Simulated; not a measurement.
# Zn2CdH6: what a guessed cell relaxes into, part 3 of 4

Where does this trial cell of Zn2CdH6 go when cell and atoms are let free?

DFT PBE, scalar-relativistic, plane waves, PAW.

## Step 4: Final relaxation

The end of the coarse run is made exact in the group found at a tolerance of 0.06 Å and reduced to its primitive cell.

File input.yaml:

```yaml
crystal:
  lattice:
    - [0.0, 3.3971293417, 3.3971293417]
    - [3.3971293417, 0.0, 3.3971293417]
    - [3.3971293417, 3.3971293417, 0.0]
  atoms:
    - { symbol: Zn, position: [0.25, 0.25, 0.25] }
    - { symbol: Zn, position: [0.75, 0.75, 0.75] }
    - { symbol: Cd, position: [0.0, 0.0, 0.0] }
    - { symbol: H, position: [0.7066350914, 0.2933649086, 0.2933649086] }
    - { symbol: H, position: [0.2933649086, 0.7066350914, 0.2933649086] }
    - { symbol: H, position: [0.2933649086, 0.7066350914, 0.7066350914] }
    - { symbol: H, position: [0.7066350914, 0.2933649086, 0.7066350914] }
    - { symbol: H, position: [0.2933649086, 0.2933649086, 0.7066350914] }
    - { symbol: H, position: [0.7066350914, 0.7066350914, 0.2933649086] }
basis:
  ecutwfc: 420
kpoints:
  mp_grid: { grid: [10, 10, 10] }
hamiltonian:
  xc: pbe
scf:
  occupations: { method: gaussian, width: 0.1 }
output:
  forces: true
  stress: true
  eigenvalues: true
  write_density: true
  write_potential: true
  elf: true
  volumetric_format: npy
relax:
  adjacent_minimum: "off"
  f_tol: 0.01
  max_steps: 80
  cell: { stress_tol: 0.05 }
```

Command:

```console
$ dft run input.yaml --threads 1 --pin off --max-ram 2048MiB --backend cpu --events-out ev --progress --plain --runs-dir out
```

Output:

```text
Warning: RAYON_NUM_THREADS=1 ignored (pool sized by the plan → 1); use --threads N
Engine: dft, aarch64-unknown-linux-gnu
Pseudopotentials: kind: paw
Pseudopotential: Zn, paw, valence charge 12, recommended cutoff 420 eV (normal), Zn.paw
Pseudopotential: Cd, paw, valence charge 20, recommended cutoff 420 eV (normal), Cd.paw
Pseudopotential: H, paw, valence charge 1, recommended cutoff 420 eV (normal), H.paw
Functional definition: PBE
  parameter kappa = 0.804
  parameter beta = 0.06672455060314922
  exchange = pbe_x(kappa = kappa, mu = beta*pi^2/3)
  correlation = pbe_c(beta = beta)
Crystal: 9 atoms, lattice volume = 78.409 Å³
Basis set: ecut = 420 eV, 1471 PW (Γ), exchange–correlation on 72×72×72 points (8 copies of the dense FFT grid, shifted against one another)
Bands: 34, of which v1, the nominal top of the filled ones, is band 25 counted from 1 (24 counted from 0)
Symmetry: 48 space group operations
Space group: Fm-3m (ITA 225), of the structure as read, at distance tolerance 4.3e-5 Å
k-points: 47 of 1000
Non-local potential: Zn, projectors of the file, l = 0: 2, l = 1: 2, l = 2: 3, l = 3: 1
Non-local potential: Cd, projectors of the file, l = 0: 3, l = 1: 2, l = 2: 2, l = 3: 1
Non-local potential: H, projectors of the file, l = 0: 2, l = 1: 1
PAW form: soft (Blöchl's): semilocal exchange-correlation on the pseudo side does not see the compensation charge
PAW one-centre angular grid: Zn, 590 points (default); XC on 64 Gauss nodes
PAW one-centre angular grid: Cd, 590 points (default); XC on 64 Gauss nodes
PAW one-centre angular grid: H, 110 points (default); XC on 64 Gauss nodes
Initial density: superposition of atomic densities (neutral atoms: chi_scale 0, normalization atom), corrected by the library's trained network
Initial wavefunctions: pseudopotential atomic-orbital guess
Functional: x = pbe(κ = 0.804, μ = 0.2195149727645171), c = pbe(β = 0.06672455060314922)
SCF iter   1: F=—  HF=-14980.610543 eV  |F-HF|=—  |Δ(HF+E_count)|=         —  Δρ=7.29e-3  dr2=6.32e-2  ethr=1.77e-3  ⟨swp⟩=6.0  Hψ=6478  notcnv=0  defer=20
preconditioner: auto → Kerker (q_TF=auto, 2.531 Å⁻¹)  [metal: Δε(μ)=0.028 eV  Ē_g=11.664 eV  σ=0.100 eV  W_gap=0.16  n_scr=14 (ndim 8)  ℏωp=27.2 eV  f_vac=0.000  D(μ)=2.20/eV (n_scr^D=14)]
SCF iter   2: F=—  HF=-14980.598546 eV  |F-HF|=—  |Δ(HF+E_count)|=   1.20e-2  Δρ=4.17e-3  dr2=1.91e-2  ethr=1.26e-4  ⟨swp⟩=1.0  Hψ=1997  notcnv=0  defer=43
SCF iter   3: F=—  HF=-14980.594650 eV  |F-HF|=—  |Δ(HF+E_count)|=   3.90e-3  Δρ=2.30e-3  dr2=4.74e-3  ethr=3.83e-5  ⟨swp⟩=2.1  Hψ=2065  notcnv=0  defer=43
SCF iter   4: F=—  HF=-14980.592437 eV  |F-HF|=—  |Δ(HF+E_count)|=   2.21e-3  Δρ=6.52e-4  dr2=4.70e-4  ethr=9.48e-6  ⟨swp⟩=2.0  Hψ=2214  notcnv=0  defer=43
SCF iter   5: F=—  HF=-14980.592327 eV  |F-HF|=—  |Δ(HF+E_count)|=   1.11e-4  Δρ=2.30e-4  dr2=6.56e-5  ethr=9.40e-7  ⟨swp⟩=2.6  Hψ=2351  notcnv=0  defer=43
SCF iter   6: F=—  HF=-14980.592310 eV  |F-HF|=—  |Δ(HF+E_count)|=   1.68e-5  Δρ=7.64e-5  dr2=3.93e-6  ethr=1.31e-7  ⟨swp⟩=2.5  Hψ=2488  notcnv=0  defer=43
SCF iter   7: F=—  HF=-14980.592309 eV  |F-HF|=—  |Δ(HF+E_count)|=   6.81e-7  Δρ=1.96e-5  dr2=2.44e-7  ethr=7.86e-9  ⟨swp⟩=2.0  Hψ=2177  notcnv=0  defer=43
SCF iter   8: F=-14980.592309 eV  HF=-14980.592309 eV  |F-HF|=8.02e-9  |Δ(HF+E_count)|=   2.55e-8  Δρ=6.52e-6  dr2=2.24e-8  ethr=2.00e-10  ⟨swp⟩=11.5  Hψ=10688  notcnv=0
SCF 1 converged in 8 iterations: F = -14980.592309 eV  dr2 = 2.24e-8
relax step   1: F+E_penalty+E_count = -14980.59230915 eV  Δ(F+E_penalty+E_count) = +0.000e0 eV  max|allowed force component| = 2.992e-2 eV/Å  Δτ_max = 0.0000 Å  P = +0.068 GPa  Ω = 78.409 Å³  (8 SCF iters, dr2 threshold 1.00e-7 eV, accepted)
Crystal: 9 atoms, lattice volume = 79.327 Å³
Initial density: handed on by an earlier stage of this run
Initial wavefunctions: those handed on with the density
iter 1 solved again at ethr=1.94e-6 eV; its pass at ethr=3.10e-3 eV (dr2=9.72e-4 eV) is discarded
SCF iter   1: F=—  HF=-14980.592398 eV  |F-HF|=—  |Δ(HF+E_count)|=         —  Δρ=1.10e-3  dr2=9.97e-4  ethr=1.94e-6  ⟨swp⟩=1.6  Hψ=7471  notcnv=0
preconditioner: auto → Kerker (q_TF=auto, 2.526 Å⁻¹)  [metal: Δε(μ)=0.002 eV  Ē_g=11.625 eV  σ=0.100 eV  W_gap=0.01  n_scr=14 (ndim 8)  ℏωp=27.0 eV  f_vac=0.000  D(μ)=2.76/eV (n_scr^D=14)]
SCF iter   2: F=—  HF=-14980.592282 eV  |F-HF|=—  |Δ(HF+E_count)|=   1.16e-4  Δρ=6.65e-4  dr2=4.55e-4  ethr=1.94e-6  ⟨swp⟩=1.0  Hψ=1598  notcnv=0
SCF iter   3: F=—  HF=-14980.592185 eV  |F-HF|=—  |Δ(HF+E_count)|=   9.79e-5  Δρ=2.75e-4  dr2=5.11e-5  ethr=9.10e-7  ⟨swp⟩=2.0  Hψ=2299  notcnv=0
SCF iter   4: F=—  HF=-14980.592145 eV  |F-HF|=—  |Δ(HF+E_count)|=   3.93e-5  Δρ=1.04e-4  dr2=7.58e-6  ethr=1.02e-7  ⟨swp⟩=2.0  Hψ=2322  notcnv=0
SCF iter   5: F=—  HF=-14980.592145 eV  |F-HF|=—  |Δ(HF+E_count)|=   1.16e-7  Δρ=3.61e-5  dr2=7.88e-7  ethr=1.52e-8  ⟨swp⟩=2.2  Hψ=1919  notcnv=0
SCF iter   6: F=-14980.592145 eV  HF=-14980.592145 eV  |F-HF|=2.81e-8  |Δ(HF+E_count)|=   6.52e-8  Δρ=8.83e-6  dr2=4.24e-8  ethr=1.12e-10  ⟨swp⟩=6.1  Hψ=10155  notcnv=0
SCF 2 converged in 6 iterations: F = -14980.592145 eV  dr2 = 4.24e-8
relax step   2: F+E_penalty+E_count = -14980.59214526 eV  Δ(F+E_penalty+E_count) = +1.639e-4 eV  max|allowed force component| = 1.101e-2 eV/Å  Δτ_max = 0.0212 Å  P = -0.121 GPa  Ω = 79.327 Å³  energy of the carried Pulay correction = -1.222e-3 eV  (6 SCF iters, dr2 threshold 5.60e-8 eV, accepted)
Crystal: 9 atoms, lattice volume = 78.951 Å³
iter 1 solved again at ethr=2.28e-7 eV; its pass at ethr=3.10e-3 eV (dr2=1.14e-4 eV) is discarded
SCF iter   1: F=—  HF=-14980.593024 eV  |F-HF|=—  |Δ(HF+E_count)|=         —  Δρ=3.67e-4  dr2=1.24e-4  ethr=2.28e-7  ⟨swp⟩=2.0  Hψ=7192  notcnv=0
preconditioner: auto → Kerker (q_TF=auto, 2.528 Å⁻¹)  [metal: Δε(μ)=0.013 eV  Ē_g=11.630 eV  σ=0.100 eV  W_gap=0.07  n_scr=14 (ndim 8)  ℏωp=27.1 eV  f_vac=0.000  D(μ)=2.64/eV (n_scr^D=14)]
SCF iter   2: F=—  HF=-14980.593017 eV  |F-HF|=—  |Δ(HF+E_count)|=   7.09e-6  Δρ=2.12e-4  dr2=5.21e-5  ethr=2.28e-7  ⟨swp⟩=1.0  Hψ=1598  notcnv=0
SCF iter   3: F=—  HF=-14980.593005 eV  |F-HF|=—  |Δ(HF+E_count)|=   1.26e-5  Δρ=1.18e-4  dr2=9.60e-6  ethr=1.04e-7  ⟨swp⟩=2.0  Hψ=2301  notcnv=0
SCF iter   4: F=—  HF=-14980.593005 eV  |F-HF|=—  |Δ(HF+E_count)|=   3.45e-8  Δρ=3.62e-5  dr2=9.19e-7  ethr=1.92e-8  ⟨swp⟩=2.0  Hψ=2323  notcnv=0
SCF iter   5: F=—  HF=-14980.593005 eV  |F-HF|=—  |Δ(HF+E_count)|=   8.80e-8  Δρ=1.72e-5  dr2=1.60e-7  ethr=1.84e-9  ⟨swp⟩=3.0  Hψ=2451  notcnv=0
SCF iter   6: F=-14980.593005 eV  HF=-14980.593005 eV  |F-HF|=2.66e-9  |Δ(HF+E_count)|=   3.14e-8  Δρ=2.79e-6  dr2=4.65e-9  ethr=7.27e-11  ⟨swp⟩=7.0  Hψ=8161  notcnv=0
SCF 3 converged in 6 iterations: F = -14980.593005 eV  dr2 = 4.65e-9
relax step   3: F+E_penalty+E_count = -14980.59300464 eV  Δ(F+E_penalty+E_count) = -8.594e-4 eV  max|allowed force component| = 1.878e-4 eV/Å  Δτ_max = 0.0067 Å  P = +0.007 GPa  Ω = 78.951 Å³  energy of the carried Pulay correction = -7.235e-4 eV  (6 SCF iters, dr2 threshold 3.63e-8 eV, accepted)
Initial wavefunctions: pseudopotential atomic-orbital guess (no wavefunctions were taken with the density)
iter 1 solved again at ethr=6.83e-8 eV; its pass at ethr=3.10e-3 eV (dr2=3.41e-5 eV) is discarded
SCF iter   1: F=—  HF=-14980.593427 eV  |F-HF|=—  |Δ(HF+E_count)|=         —  Δρ=2.88e-4  dr2=1.43e-6  ethr=6.83e-8  ⟨swp⟩=3.0  Hψ=10610  notcnv=0
preconditioner: auto → Kerker (q_TF=auto, 2.528 Å⁻¹)  [metal: Δε(μ)=0.013 eV  Ē_g=11.633 eV  σ=0.100 eV  W_gap=0.07  n_scr=14 (ndim 8)  ℏωp=27.1 eV  f_vac=0.000  D(μ)=2.64/eV (n_scr^D=14)]
SCF iter   2: F=—  HF=-14980.593703 eV  |F-HF|=—  |Δ(HF+E_count)|=   2.76e-4  Δρ=1.47e-4  dr2=4.44e-7  ethr=2.86e-9  ⟨swp⟩=2.4  Hψ=2533  notcnv=0
SCF iter   3: F=—  HF=-14980.593797 eV  |F-HF|=—  |Δ(HF+E_count)|=   9.41e-5  Δρ=1.99e-5  dr2=4.47e-8  ethr=8.89e-10  ⟨swp⟩=2.0  Hψ=2389  notcnv=0
SCF iter   4: F=—  HF=-14980.593798 eV  |F-HF|=—  |Δ(HF+E_count)|=   1.24e-6  Δρ=1.78e-6  dr2=1.46e-9  ethr=8.94e-11  ⟨swp⟩=2.0  Hψ=2331  notcnv=0
SCF iter   5: F=—  HF=-14980.593798 eV  |F-HF|=—  |Δ(HF+E_count)|=   4.09e-9  Δρ=4.95e-7  dr2=1.50e-10  ethr=2.92e-12  ⟨swp⟩=2.0  Hψ=2129  notcnv=0
SCF iter   6: F=-14980.593798 eV  HF=-14980.593798 eV  |F-HF|=1.31e-10  |Δ(HF+E_count)|=  8.37e-11  Δρ=2.83e-7  dr2=3.95e-11  ethr=1.00e-12  ⟨swp⟩=5.2  Hψ=6478  notcnv=0
SCF 4 converged in 6 iterations: F = -14980.593798 eV  dr2 = 3.95e-11
relax step   4: F+E_penalty+E_count = -14980.59379826 eV  Δ(F+E_penalty+E_count) = -7.936e-4 eV  max|allowed force component| = 1.365e-4 eV/Å  Δτ_max = 0.0000 Å  P = +0.014 GPa  Ω = 78.951 Å³  stress off target by 1.39e-2 GPa  SCF on the basis re-selected at this cell (its energy is not comparable with the rows above)  (6 SCF iters)
basis re-selected at this cell: Δ(F+E_penalty+E_count) = -7.936e-4 eV, ΔP = +0.007 GPa vs the last step (what re-selecting the basis moved, of the pressure what is left beyond the Pulay correction that the steps carried, after the strain that the cell walked since its last selection, with what the two solves' SCF thresholds leave and, on support functions, any second-order correction that the steps lacked; it is no measure of the basis error at this ecutwfc). This SCF's stress stands 1.39e-2 GPa from its target on what of the cell is left free (relax.cell.stress_tol is 5.00e-2 GPa) and its largest allowed force component is 1.37e-4 eV/Å (relax.f_tol is 1.00e-2 eV/Å): within both
SCF converged after 6 iterations
Free energy (F): -14980.593798 eV
Harris-Foulkes:  -14980.593798 eV  (|F-HF|=1.31e-10)
Internal energy: -14980.580588 eV  (E = F + TS)
E sigma→0 (E₀):  -14980.587193 eV
Entropy (-TS):   -0.013210 eV (-1.468 meV/atom)
Fermi energy:    8.315910 eV
--- Per-component energies (eV) ---
  E_band       = -456.445232
  E_kinetic    = 837.872099
  E_local      = -7180.903466  (includes V_loc(G=0)·N_el)
  E_nonlocal   = 1270.951462
  E_hartree    = 3171.840951
  E_xc         = -500.482398
  E_vxc        = -389.579904  (∫ρ·V_xc dr)
  E_paw        = -7742.263225  (= ΣΔE_a)
  E_vpaw       = -1338.460742  (= ΣTr[D̂ρ^β])
  E_aug_tail   = -0.007072  (compensation charges beyond the density's cutoff)
  E_ewald      = -4837.588939
  E_smearing   = -0.013210  (= −TS)
  E_closure    = -0.000000  (closes the sum)
  Σ components = -14980.593798   (vs F -14980.593798, Δ=0.00e0)
--- Forces (eV/Å), atoms counted from 1 ---
  atom   1  Zn    -0.00000000    -0.00000000    -0.00000000
  atom   2  Zn     0.00000000     0.00000000     0.00000000
  atom   3  Cd    -0.00000000     0.00000000     0.00000000
  atom   4  H      0.00013654    -0.00000000    -0.00000000
  atom   5  H      0.00000000     0.00013654     0.00000000
  atom   6  H     -0.00013654     0.00000000     0.00000000
  atom   7  H     -0.00000000    -0.00013654     0.00000000
  atom   8  H      0.00000000     0.00000000     0.00013654
  atom   9  H     -0.00000000     0.00000000    -0.00013654
  max |Σ_I F_I| component: 4.23e-18 eV/Å
--- Stress (GPa, compression-positive) ---
        0.013911      -0.000000      -0.000000
       -0.000000       0.013911      -0.000000
       -0.000000      -0.000000       0.013911
  P = ⅓ Tr σ = 0.0139 GPa (0.139 kbar)
--- Band table (eV; the first three rows and the last of 47) ---
  k-point 0: bands = ["-94.7406", "-55.7899", "-55.7899", "-55.7899", "-2.2715", "-1.1185", "-1.1185", "-0.7721", "-0.7721", "-0.7721", "0.9625", "0.9625", "0.9625", "1.2605", "1.2605", "1.4933", "1.4933", "1.4933", "1.5555", "1.5555", "5.8421", "5.8421", "5.8421", "8.9469", "9.3729", "9.6365", "9.6365", "10.1004", "10.1004", "10.1004", "11.9575", "11.9575", "11.9575", "12.3891"]
  k-point 1: bands = ["-94.7406", "-55.7899", "-55.7899", "-55.7899", "-2.1750", "-1.1227", "-1.1227", "-0.7754", "-0.7698", "-0.7698", "0.9550", "0.9849", "0.9849", "1.2640", "1.2640", "1.4791", "1.4877", "1.4877", "1.5482", "1.5482", "5.3098", "5.8263", "5.8263", "8.5186", "9.2032", "9.2032", "9.6110", "10.2791", "10.2791", "10.9867", "11.1633", "12.4719", "12.4719", "13.5855"]
  k-point 2: bands = ["-94.7406", "-55.7900", "-55.7899", "-55.7899", "-1.8903", "-1.1336", "-1.1336", "-0.7801", "-0.7634", "-0.7634", "0.9226", "1.0456", "1.0456", "1.2751", "1.2751", "1.4458", "1.4710", "1.4710", "1.5272", "1.5272", "4.1910", "5.8101", "5.8101", "8.1059", "8.4149", "8.4149", "9.6814", "10.7874", "10.7874", "10.9004", "12.7463", "13.4479", "13.4479", "15.2112"]
  k-point 46: bands = ["-94.7406", "-55.7900", "-55.7900", "-55.7900", "-1.4394", "-1.0805", "-0.8400", "-0.7927", "-0.7143", "0.6932", "1.0463", "1.1426", "1.2438", "1.2810", "1.3815", "1.4020", "1.4217", "1.4334", "1.5080", "1.8873", "2.3682", "2.4376", "2.7874", "7.0655", "8.4201", "8.5072", "9.8082", "13.7835", "14.4948", "14.6492", "14.9153", "15.9379", "16.7399", "16.9469"]
--- Relaxed structure (3 steps of the walk, 3 accepted, 1 SCFs on fresh bases) ---
  F+E_penalty+E_count = -14980.59379826 eV   max|allowed force component| = 1.365e-4 eV/Å   (the final SCF, on the basis selected at the relaxed cell)
  cell:  # Å, volume = 78.9511 Å³
    - [5.6049092361851485e-34, 3.4049389344998184, 3.4049389344998184]
    - [3.4049389344998184, 1.2738430082238982e-34, 3.4049389344998184]
    - [3.4049389344998184, 3.4049389344998184, -4.076297626316471e-34]
  atoms:
    - { symbol: Zn, position: [0.25, 0.25, 0.25] }
    - { symbol: Zn, position: [0.75, 0.75, 0.75] }
    - { symbol: Cd, position: [-1.4184553596497533e-20, 7.092276798248751e-20, -7.092276798248759e-20] }
    - { symbol: H, position: [0.7087640408695439, 0.29123595913045597, 0.2912359591304559] }
    - { symbol: H, position: [0.29123595913045597, 0.7087640408695439, 0.2912359591304559] }
    - { symbol: H, position: [0.29123595913045597, 0.7087640408695439, 0.7087640408695439] }
    - { symbol: H, position: [0.7087640408695439, 0.29123595913045597, 0.7087640408695439] }
    - { symbol: H, position: [0.29123595913045597, 0.29123595913045597, 0.7087640408695439] }
    - { symbol: H, position: [0.7087640408695439, 0.7087640408695439, 0.29123595913045597] }
```

Wall time 57 s (1 thread of Arm Neoverse N1, shared host); peak memory 0.43 GiB.

Relaxation path:

```csv
step,energy from step 1 (eV/cell),largest force component (eV/Å),pressure (GPa),volume (Å³)
1,0.0000,0.0299,0.07,78.41
2,0.0002,0.0110,-0.12,79.33
3,-0.0007,0.0002,0.01,78.95
4,-0.0015,0.0001,0.01,78.95
```

Step 1 is the start. Step 4 repeats the geometry before it on a plane-wave basis chosen anew for that cell, so its energy need not be comparable with the rows above.

Lengths and angles in the start's conventional setting:

|  | before | after | change |
| --- | --- | --- | --- |
| a (Å) | 6.794 | 6.810 | +0.2 % |
| b (Å) | 6.794 | 6.810 | +0.2 % |
| c (Å) | 6.794 | 6.810 | +0.2 % |
| volume (Å³/atom) | 8.71 | 8.77 | +0.7 % |
| shortest distance (Å) | 1.985 | 1.983 | -0.1 % |
| space group (0.01 Å) | Fm-3m | Fm-3m | same |

The run keeps the 48 symmetry operations of the start, so it could not have lowered the symmetry.

Axes a, b and c in the maps are those of this run's conventional cell (a, b, c = 6.810, 6.810, 6.810 Å).

Density in a lattice plane of the grid's cell (edges 6.81 and 6.81 Å, at 0.000 of the third edge), which holds Cd and H.

Values in e/Å³, 12 rows by 12 columns:
```
 6.83  1.81  0.26  0.30  0.24  0.12  0.12  0.12  0.24  0.30  0.26  1.80
 0.44  0.26  0.12  0.10  0.11  0.24  0.76  0.24  0.11  0.10  0.12  0.26
 0.91  0.30  0.10  0.08  0.10  0.30  0.91  0.30  0.10  0.08  0.10  0.30
 0.76  0.24  0.11  0.10  0.12  0.26  0.44  0.26  0.12  0.10  0.11  0.24
 0.12  0.12  0.24  0.30  0.26  1.81  6.83  1.80  0.26  0.30  0.24  0.12
 0.07  0.12  0.76  0.91  0.44  6.83 26.52  6.83  0.44  0.91  0.76  0.12
 0.12  0.12  0.24  0.30  0.26  1.80  6.83  1.81  0.26  0.30  0.24  0.12
 0.76  0.24  0.11  0.10  0.12  0.26  0.44  0.26  0.12  0.10  0.11  0.24
 0.91  0.30  0.10  0.08  0.10  0.30  0.91  0.30  0.10  0.08  0.10  0.30
 0.44  0.26  0.12  0.10  0.11  0.24  0.76  0.24  0.11  0.10  0.12  0.26
 6.83  1.80  0.26  0.30  0.24  0.12  0.12  0.12  0.24  0.30  0.26  1.81
26.52  6.83  0.44  0.91  0.76  0.12  0.07  0.12  0.76  0.91  0.44  6.83
```
Columns run along the first of these edges and rows up along the second, over one cell in 12 and 12 even steps from the bottom left corner. Atoms in the plane (fractional): Cd at (0.00, 0.00), Cd at (0.50, 0.50), H at (0.29, 0.00), H at (0.79, 0.50), H at (0.21, 0.50), H at (0.71, 0.00), H at (0.00, 0.29), H at (0.50, 0.79), H at (0.00, 0.71), H at (0.50, 0.21).

ELF in the same plane.

Ten even steps from ' ' (0.05) to '@' (1.00):
```
##**==::..**@@@@@@++..      ..++@@@@@@**..::==**
==--::....==**##++::..--==--..::++##**==....::--
............::::..::++%%@@%%++::..::::..........
++++==::..      ..==%%@@@@@@%%==..      ..::==++
@@@@%%==..      ..==%%@@@@@@%%==..      ..==%%@@
@@@@%%==..      ..::==++++++==::..      ..==%%@@
@@%%++::..::::......................::::..::++%%
==--..::++##**==....::--==--::....==**##++::..--
    ..++@@@@@@**..::==**##**==::..**@@@@@@++..  
    ::##@@@@@@**..::++##@@##++::..**@@@@@@##::  
    ..++@@@@@@**..::==**##**==::..**@@@@@@++..  
==--..::++##**==....::--==--::....==**##++::..--
@@%%++::..::::......................::::..::++%%
@@@@%%==..      ..::==++++++==::..      ..==%%@@
@@@@%%==..      ..==%%@@@@@@%%==..      ..==%%@@
++++==::..      ..==%%@@@@@@%%==..      ..::==++
............::::..::++%%@@%%++::..::::..........
==--::....==**##++::..--==--..::++##**==....::--
##**==::..**@@@@@@++..      ..++@@@@@@**..::==**
@@##++::..**@@@@@@##::      ::##@@@@@@**..::++##
```
Columns run along the first of these edges and rows up along the second, over one cell in 24 and 20 even steps from the bottom left corner. Atoms in the plane (fractional): Cd at (0.00, 0.00), Cd at (0.50, 0.50), H at (0.29, 0.00), H at (0.79, 0.50), H at (0.21, 0.50), H at (0.71, 0.00), H at (0.00, 0.29), H at (0.50, 0.79), H at (0.00, 0.71), H at (0.50, 0.21).

Both are smooth fields of the valence electrons: close to the nuclei they are not physical.

Outside the cores ELF peaks at 1.00 at H.

[end of part 3 of 4]
